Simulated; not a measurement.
# CH5AlCl2Si: the cost of one run

Program: an electronic-structure code. Level of theory: RKS B3LYP-D4/STO-3G. These are calculated values, not measurements.

**1. The starting structure**

Bond lengths: C1–Si2 1.862 Å, Si2–Al3 2.359 Å, Al3–Cl4 2.165 Å, Al3–Cl5 2.231 Å, C1–H6 1.035 Å, C1–H7 1.144 Å, C1–H8 1.105 Å, Si2–H9 1.461 Å, Si2–H10 1.485 Å. Angles (14 of 15 angles, heavy atoms first): C1–Si2–Al3 108.0°, Si2–Al3–Cl4 120.7°, Si2–Al3–Cl5 120.0°, Cl4–Al3–Cl5 119.1°, C1–Si2–H9 110.8°, C1–Si2–H10 107.6°, Al3–Si2–H9 110.8°, Al3–Si2–H10 110.8°, Si2–C1–H6 112.8°, Si2–C1–H7 107.3°, Si2–C1–H8 106.8°, H9–Si2–H10 108.8°, H6–C1–H7 110.3°, H6–C1–H8 112.7°.

Coordinates:

```xyz
10

C    -0.7303    0.1717    1.3840
Si    0.2595    0.8142   -0.0558
Al    0.6118   -0.9733   -1.5545
Cl   -0.1294   -2.9570   -1.1033
Cl    1.8490   -0.6672   -3.3861
H    -0.2457   -0.5841    1.8996
H    -0.9347    1.0576    2.0786
H    -1.7093   -0.1456    0.9813
H    -0.4396    1.9141   -0.7167
H     1.5517    1.3183    0.4759
```

**2. Relaxing the start**

Input file input.yaml:

```yaml
crystal:
  periodic: [false, false, false]
  atoms:
    - { symbol: C, position_ang: [-0.7303, 0.1717, 1.384] }
    - { symbol: Si, position_ang: [0.2595, 0.8142, -0.0558] }
    - { symbol: Al, position_ang: [0.6118, -0.9733, -1.5545] }
    - { symbol: Cl, position_ang: [-0.1294, -2.957, -1.1033] }
    - { symbol: Cl, position_ang: [1.849, -0.6672, -3.3861] }
    - { symbol: H, position_ang: [-0.2457, -0.5841, 1.8996] }
    - { symbol: H, position_ang: [-0.9347, 1.0576, 2.0786] }
    - { symbol: H, position_ang: [-1.7093, -0.1456, 0.9813] }
    - { symbol: H, position_ang: [-0.4396, 1.9141, -0.7167] }
    - { symbol: H, position_ang: [1.5517, 1.3183, 0.4759] }
basis:
  gaussian: { orbitals: STO-3G }
hamiltonian:
  xc: b3lyp
  dispersion: d4
relax:
  f_tol: 0.02
  max_steps: 40
scf:
  lower_state_search: "off"
output:
  orbitals: {}
```

The run is started by

```sh
$ dft run input.yaml --threads 1 --pin off --max-ram 2048MiB --backend cpu --events-out ev --progress --plain --runs-dir out
```

Q: Estimate wall time and peak memory on 1 thread of Arm Neoverse V1, shared host.

About 9.2 s, with a peak of 0.14 GiB.
